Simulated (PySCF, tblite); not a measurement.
# C₅H₁₁BrSSi: geometry, infrared bands and NMR shifts

Wanted: the infrared bands and NMR shifts of C₅H₁₁BrSSi (`C=CC[C@@H]([SiH2]Br)SC`), by calculation.

The runs use tblite 0.8.0 and PySCF 2.14.0, with density-fitted response routines of our own; the level of theory stands in each step. All values are computed, except where a source is named. Atoms are numbered from 0 throughout.

### Step 1. The molecule as given

19 atoms, charge 0, multiplicity 1; geometry from: force field or distance geometry start.

Bonds of the start (Å): C0–C1 1.35, C1–C2 1.51, C2–C3 1.55, C3–Si4 1.91, Si4–Br5 2.22, C3–S6 1.85, S6–C7 1.80, C0–H8 1.09, C0–H9 1.08, C1–H10 1.08, C2–H11 1.10, C2–H12 1.09, C3–H13 1.10, Si4–H14 1.49, Si4–H15 1.49, C7–H16 1.10, C7–H17 1.09, C7–H18 1.10.

### Step 2. Geometry optimisation with GFN2-xTB

The job: settings as JSON, then the geometry in Å.

```
{"job": {"kind": "relax", "xc": "GFN2-xTB", "basis": "xTB"}, "charge": 0, "multiplicity": 1}
C      2.602200     1.126200     0.272400
C      1.401200     0.934100    -0.322600
C      0.751600    -0.421400    -0.431700
C     -0.608500    -0.573000     0.289300
Si    -0.545400    -0.481700     2.191600
Br     0.796800    -2.080700     2.942400
S     -1.907000     0.620900    -0.261400
C     -2.123000     0.071000    -1.963500
H      3.167900     0.313000     0.715600
H      3.021800     2.123200     0.328400
H      0.885100     1.781700    -0.748500
H      0.600000    -0.625300    -1.502400
H      1.428500    -1.196700    -0.078700
H     -0.991700    -1.580200     0.062400
H     -1.890000    -0.718600     2.778900
H     -0.037800     0.831100     2.683200
H     -2.323200    -1.005200    -2.000200
H     -1.250000     0.300100    -2.568400
H     -2.988200     0.590600    -2.394200
```

On the command line:

```sh
> OMP_NUM_THREADS=1 python probes_run.py task.json out
```

One launch serves the whole session: the jobs run in the order shown.

The log of the run:

```text
step      E/eV     max force
  0    -690.57440    1.949
  1    -690.62742    1.574
  2    -690.66178    0.296
  3    -690.67434    0.276
  4    -690.68273    0.247
  5    -690.68968    0.210
  6    -690.69467    0.174
  7    -690.69902    0.146
  8    -690.70265    0.146
  9    -690.70502    0.104
 10    -690.70666    0.092
 11    -690.70834    0.126
 12    -690.71046    0.185
 13    -690.71296    0.182
 14    -690.71530    0.131
 15    -690.71726    0.117
 16    -690.71909    0.099
 17    -690.72086    0.119
 18    -690.72223    0.082
 19    -690.72321    0.071
 20    -690.72410    0.070
 21    -690.72517    0.084
 22    -690.72634    0.078
 23    -690.72732    0.069
 24    -690.72809    0.073
 25    -690.72878    0.087
 26    -690.72939    0.075
 27    -690.72981    0.041
 28    -690.73009    0.039
 29    -690.73034    0.043
 30    -690.73066    0.056
 31    -690.73100    0.047
 32    -690.73131    0.056
 33    -690.73162    0.061
 34    -690.73201    0.050
 35    -690.73253    0.061
 36    -690.73311    0.063
 37    -690.73366    0.053
 38    -690.73416    0.055
 39    -690.73466    0.056
 40    -690.73515    0.049
 41    -690.73554    0.056
 42    -690.73583    0.053
 43    -690.73613    0.046
 44    -690.73651    0.057
 45    -690.73699    0.059
 46    -690.73751    0.061
 47    -690.73801    0.057
 48    -690.73850    0.051
 49    -690.73902    0.053
 50    -690.73958    0.058
 51    -690.74006    0.048
 52    -690.74038    0.038
 53    -690.74057    0.031
 54    -690.74074    0.034
 55    -690.74096    0.042
 56    -690.74128    0.063
 57    -690.74167    0.068
 58    -690.74202    0.049
 59    -690.74230    0.038
 60    -690.74257    0.046
 61    -690.74290    0.056
 62    -690.74329    0.059
 63    -690.74366    0.043
 64    -690.74400    0.038
 65    -690.74434    0.054
 66    -690.74473    0.059
 67    -690.74509    0.049
 68    -690.74534    0.035
 69    -690.74551    0.035
 70    -690.74569    0.042
 71    -690.74593    0.043
 72    -690.74623    0.046
 73    -690.74651    0.036
 74    -690.74670    0.030
 75    -690.74681    0.022
 76    -690.74689    0.019
 77    -690.74699    0.029
 78    -690.74710    0.030
 79    -690.74723    0.030
 80    -690.74737    0.029
 81    -690.74752    0.033
 82    -690.74772    0.051
 83    -690.74794    0.049
 84    -690.74811    0.030
 85    -690.74821    0.020
 86    -690.74828    0.019
 87    -690.74835    0.026
 88    -690.74841    0.021
 89    -690.74846    0.017
 90    -690.74851    0.018
 91    -690.74857    0.019
 92    -690.74864    0.023
 93    -690.74871    0.023
 94    -690.74878    0.021
 95    -690.74884    0.020
 96    -690.74893    0.030
 97    -690.74903    0.027
 98    -690.74910    0.021
 99    -690.74915    0.015
100    -690.74920    0.021
101    -690.74927    0.031
102    -690.74937    0.034
103    -690.74946    0.021
104    -690.74951    0.014
105    -690.74953    0.012
106    -690.74956    0.011
107    -690.74959    0.015
108    -690.74963    0.015
109    -690.74966    0.012
110    -690.74968    0.012
111    -690.74971    0.011
112    -690.74974    0.012
113    -690.74977    0.015
114    -690.74980    0.014
115    -690.74983    0.013
116    -690.74986    0.014
117    -690.74991    0.017
118    -690.74997    0.018
119    -690.75003    0.020
120    -690.75011    0.021
121    -690.75019    0.019
122    -690.75026    0.019
123    -690.75034    0.023
124    -690.75048    0.029
125    -690.75069    0.034
126    -690.75094    0.029
127    -690.75117    0.026
128    -690.75133    0.022
129    -690.75142    0.021
130    -690.75137    0.047
131    -690.75152    0.014
132    -690.75156    0.014
133    -690.75164    0.012
134    -690.75166    0.010
```

Step by step: (not every step is listed)

```
step  energy from step 0 (eV)  largest force (eV/Å)
   0                   0.0000                1.9493
   1                  -0.0530                1.5741
   2                  -0.0874                0.2958
   3                  -0.0999                0.2764
   4                  -0.1083                0.2465
   5                  -0.1153                0.2102
   6                  -0.1203                0.1741
   7                  -0.1246                0.1462
   8                  -0.1282                0.1457
  20                  -0.1497                0.0702
  32                  -0.1569                0.0559
  44                  -0.1621                0.0565
  56                  -0.1669                0.0626
  68                  -0.1709                0.0352
  80                  -0.1730                0.0290
  92                  -0.1742                0.0228
 104                  -0.1751                0.0144
 116                  -0.1755                0.0137
 128                  -0.1769                0.0224
 129                  -0.1770                0.0212
 130                  -0.1770                0.0475
 131                  -0.1771                0.0142
 132                  -0.1772                0.0143
 133                  -0.1772                0.0124
 134                  -0.1773                0.0100
```

Distances of close pairs at the start and the end, largest changes first:

```
   bond  before (Å)  after (Å)  change (Å)
Si4–H15       1.491      1.451      -0.040
  C0–C1       1.354      1.320      -0.034
Si4–H14       1.486      1.456      -0.030
  C2–C3       1.547      1.529      -0.018
  C3–S6       1.848      1.833      -0.015
  S6–C7       1.802      1.815      +0.013
 C7–H18       1.097      1.085      -0.012
  C1–C2       1.507      1.496      -0.011
```

The next job starts from the end point, and lists it.

### Step 3. Infrared spectrum with GFN2-xTB

The job: settings as JSON, then the geometry in Å.

```
{"job": {"kind": "ir", "xc": "GFN2-xTB", "basis": "xTB"}, "charge": 0, "multiplicity": 1}
C      2.618955     0.979771     0.521730
C      1.466559     0.914996    -0.119163
C      0.802717    -0.363008    -0.523719
C     -0.554007    -0.527334     0.161293
Si    -0.502608    -0.312407     2.050488
Br     1.071583    -1.679319     2.800891
S     -1.784323     0.699103    -0.423487
C     -2.300832    -0.066948    -1.985344
H      3.173327     0.092913     0.783543
H      3.059646     1.920191     0.805838
H      0.918518     1.814253    -0.372071
H      0.666387    -0.375098    -1.610677
H      1.437496    -1.213819    -0.258610
H     -0.976226    -1.505453    -0.088364
H     -1.748379    -0.785651     2.637394
H     -0.122537     1.022470     2.473533
H     -2.708537    -1.055350    -1.789644
H     -1.458790    -0.127120    -2.669377
H     -3.068753     0.577059    -2.401717
```

The log of the run:

```text
mode    cm-1     km/mol
  1      40.8      1.60
  2      46.6      3.58
  3      75.5      7.00
  4      84.7      1.22
  5      97.6     10.11
  6     131.2      3.88
  7     156.2      3.47
  8     176.9      2.43
  9     216.4      0.28
 10     286.6     10.71
 11     384.2      4.83
 12     435.9     10.68
 13     438.1     18.40
 14     501.3     60.72
 15     583.5      4.82
 16     651.3      6.98
 17     695.9     26.43
 18     708.7    327.97
 19     728.2     14.08
 20     754.2    224.93
 21     767.0    211.55
 22     902.8     10.97
 23     913.9      0.10
 24     939.8      2.69
 25     945.5     12.08
 26     952.1      7.87
 27    1027.2     20.54
 28    1037.7      3.68
 29    1106.1     11.24
 30    1151.1      5.09
 31    1183.5      5.07
 32    1221.0      2.51
 33    1281.4      3.33
 34    1317.2      5.45
 35    1323.7      0.22
 36    1415.7      0.36
 37    1448.0      6.16
 38    1452.9      4.47
 39    1479.7     13.07
 40    1714.9      5.84
 41    2328.5    237.34
 42    2375.9    160.92
 43    2912.0     31.45
 44    2930.9     42.93
 45    2961.6     30.08
 46    3017.6      9.46
 47    3023.0     10.51
 48    3052.9     25.20
 49    3058.6      4.62
 50    3099.4     14.13
 51    3128.1     38.00
```

The strongest bands and the atoms that carry them (share of the mass-weighted mode):

```
cm⁻¹  km/mol                                  atoms
 501    60.7           H14 22 %, H15 21 %, Si4 13 %
 709   328.0                     H14 39 %, H15 31 %
 754   224.9  C3 35 %, H15 16 %, H14 15 %, Si4 13 %
 767   211.6           H14 39 %, H15 34 %, Si4 11 %
2328   237.3                               H14 95 %
2376   160.9                               H15 95 %
2931    42.9                               H11 86 %
3128    38.0                       H9 63 %, H8 26 %
```

### Step 4. Shielding tensors: PBE0/pcSseg-1

Same as in step 3 but for these lines:

```diff
@@ -1,2 +1,2 @@
-{"job": {"kind": "ir", "xc": "GFN2-xTB", "basis": "xTB"}, "charge": 0, "multiplicity": 1}
+{"job": {"kind": "nmr", "xc": "PBE0", "basis": "pcSseg-1"}, "charge": 0, "multiplicity": 1}
 C      2.618955     0.979771     0.521730
```

Method: GIAO PBE0/pcSseg-1 NMR shielding, non-relativistic, gas phase.

The log of the run:

```text
coarse grid: 73152 points
cycle   1  E = -3457.8369640705  dE = -4.959e-01  |g| = 7.571e-01  |ddm| = 4.048e+00
cycle   2  E = -3457.8480034985  dE = -1.104e-02  |g| = 4.465e-01  |ddm| = 7.544e-01
cycle   3  E = -3457.8789149148  dE = -3.091e-02  |g| = 1.171e-01  |ddm| = 4.567e-01
cycle   4  E = -3457.8823694122  dE = -3.454e-03  |g| = 2.607e-02  |ddm| = 1.313e-01
cycle   5  E = -3457.8824990514  dE = -1.296e-04  |g| = 6.812e-03  |ddm| = 2.971e-02
cycle   6  E = -3457.8825098791  dE = -1.083e-05  |g| = 1.774e-03  |ddm| = 8.341e-03
cycle   7  E = -3457.8825104851  dE = -6.060e-07  |g| = 9.018e-04  |ddm| = 2.488e-03
final grid: 151880 points
cycle   8  E = -3457.8824488217  dE =  2.740e-07  |g| = 1.524e-03  |ddm| = 3.301e-03
cycle   9  E = -3457.8824475062  dE =  1.316e-06  |g| = 2.712e-03  |ddm| = 3.667e-03
cycle  10  E = -3457.8824494232  dE = -1.917e-06  |g| = 1.177e-04  |ddm| = 2.359e-03
cycle  11  E = -3457.8824494263  dE = -3.116e-09  |g| = 1.107e-05  |ddm| = 1.327e-04
cycle  12  E = -3457.8824494264  dE = -2.365e-11  |g| = 6.173e-06  |ddm| = 2.196e-05
converged SCF energy = -3457.8824494264

GIAO shielding tensors (ppm)
atom      isotropic    diamagn.    paramagn.     s11        s22        s33       span
  0 C       59.377     253.228    -193.852    -54.584     73.836    158.878    213.462
  1 C       43.934     258.384    -214.450    -79.007     46.004    164.805    243.813
  2 C      151.212     247.795     -96.583    138.920    149.773    164.943     26.023
  3 C      147.347     256.245    -108.898    131.210    142.017    168.813     37.603
  4 Si     372.786     878.095    -505.309    337.778    370.214    410.367     72.588
  5 Br    2780.658    3126.016    -345.358   2652.627   2788.860   2900.488    247.860
  6 S      566.127    1058.566    -492.439    438.193    495.345    764.842    326.649
  7 C      165.111     251.349     -86.238    140.196    166.488    188.648     48.452
  8 H       25.932      31.349      -5.416     20.986     26.135     30.676      9.691
  9 H       26.120      29.163      -3.043     22.736     25.428     30.196      7.460
 10 H       25.179      32.597      -7.418     21.146     24.299     30.092      8.946
 11 H       28.990      32.204      -3.214     23.816     28.990     34.163     10.347
 12 H       28.980      33.134      -4.155     24.866     29.027     33.046      8.181
 13 H       29.604      34.180      -4.576     24.745     30.121     33.946      9.201
 14 H       26.681      28.191      -1.510     21.177     26.215     32.651     11.474
 15 H       26.761      28.639      -1.879     23.129     25.641     31.512      8.383
 16 H       29.746      30.181      -0.435     24.383     27.577     37.279     12.896
 17 H       29.032      31.262      -2.230     23.224     28.096     35.776     12.551
 18 H       29.726      28.789       0.937     24.264     26.314     38.598     14.333
```

It took 99 s on 1 thread of Arm Neoverse N1, shared host; peak memory 0.99 GiB.

Shifts follow as δ = σ(reference) − σ, with reference shieldings (ppm) from runs at the same level and on the same kind of geometry: 1H TMS 31.72, 13C TMS 186.9, 29Si TMS 349.2, 33S CS2 504, 79Br HBr 2622. The references are single molecules in the gas phase. Atoms listed in one row are averaged.

```
        atoms                               environment  σ (ppm)  δ (ppm)  δ scaled to CDCl3
           C1                                 alkene CH     43.9    143.0              137.6
           C0                      terminal =CH2 carbon     59.4    127.5              122.6
           C3                 sp3 CH bonded to S and Si    147.3     39.6               32.3
           C2                           allylic sp3 CH2    151.2     35.7               32.9
           C7                 methyl carbon bonded to S    165.1     21.8               15.0
          H10                  hydrogen on an alkene CH    25.18     6.54               6.27
           H8        hydrogen on a terminal =CH2 carbon    25.93     5.78               5.56
           H9        hydrogen on a terminal =CH2 carbon    26.12     5.60               5.38
          H14     hydrogen on a silicon bonded to C, Br    26.68     5.04                  –
          H15     hydrogen on a silicon bonded to C, Br    26.76     4.96                  –
          H12            hydrogen on an allylic sp3 CH2    28.98     2.74               2.69
          H11            hydrogen on an allylic sp3 CH2    28.99     2.73               2.68
H16, H17, H18   hydrogen on a methyl carbon bonded to S    29.50     2.22               2.19
          H13  hydrogen on an sp3 CH bonded to S and Si    29.60     2.11               2.10
          Si4              silicon bonded to C, Br, 2 H    372.8    -23.6                  –
          Br5                      bromine bonded to Si     2781     -159                  –
           S6                            sulfide sulfur      566      -62                  –
```

The scaled column applies a straight-line fit of computed shieldings to shifts measured in CDCl3, with any fitted terms for Cl, Br or S neighbours (root-mean-square error 0.16 ppm for H, 1.9 ppm for C).

The run also stored atomic charges by several schemes (e):

```
atoms  Mulliken    IAO  Hirshfeld  ESP fit
   C0     -0.12  -0.31      -0.10    -0.57
   C1     -0.28  -0.14      -0.04     0.08
   C2     -0.10  -0.26      -0.08    -0.35
   C3     -0.66  -0.46      -0.11    -0.20
  Si4      0.78   0.72       0.31     0.01
  Br5     -0.38  -0.28      -0.11    -0.12
   S6     -0.04   0.07       0.01    -0.11
   C7     -0.37  -0.50      -0.12    -0.49
```

Mayer bond orders: C0–C1 1.98, C1–C2 1.02, C2–C3 0.97, C3–Si4 0.84, Si4–Br5 0.90, C3–S6 1.01, S6–C7 0.99.

### Step 5. What came out

| quantity | value |
| --- | --- |
| strongest single infrared mode (GFN2-xTB) | 709 cm⁻¹, 328 km/mol |
| zero-point energy (GFN2-xTB) | 89.6 kcal/mol |
| 13C shifts against TMS (PBE0/pcSseg-1) | 143.0, 127.5, 39.6, 35.7, 21.8 ppm |
| 1H shifts against TMS (PBE0/pcSseg-1, means over atoms taken as alike) | 6.54, 5.78, 5.60, 5.04, 4.96, 2.74, 2.73, 2.22, 2.11 ppm |
| 29Si shifts against TMS (PBE0/pcSseg-1) | -23.6 ppm |
| 79Br shifts against HBr (PBE0/pcSseg-1) | -159 ppm |
| 33S shifts against CS2 (PBE0/pcSseg-1) | -62 ppm |

What this shows: Relaxing lowered the energy by 0.177 eV in 134 steps; the close pair that moved most is Si4–H15, from 1.491 to 1.451 Å. No mode is imaginary among the 51: a minimum at this level. Unscaled tight-binding wavenumbers are off by several per cent, some by more. Its intensities can rank the bands wrongly. The most deshielded carbon is C1 (alkene CH), at 143.0 ppm: as expected for a trigonal carbon in a double bond. The most deshielded hydrogen is H10 (hydrogen on an alkene CH), at 6.54 ppm: attached to an sp2 carbon and in the plane of the double bond. At PBE0/pcSseg-1: Shielding is most anisotropic at S6 (span 327 ppm, paramagnetic term -492 ppm). Spin-orbit coupling is left out, which matters for shieldings and couplings at and beside the heavy atoms.
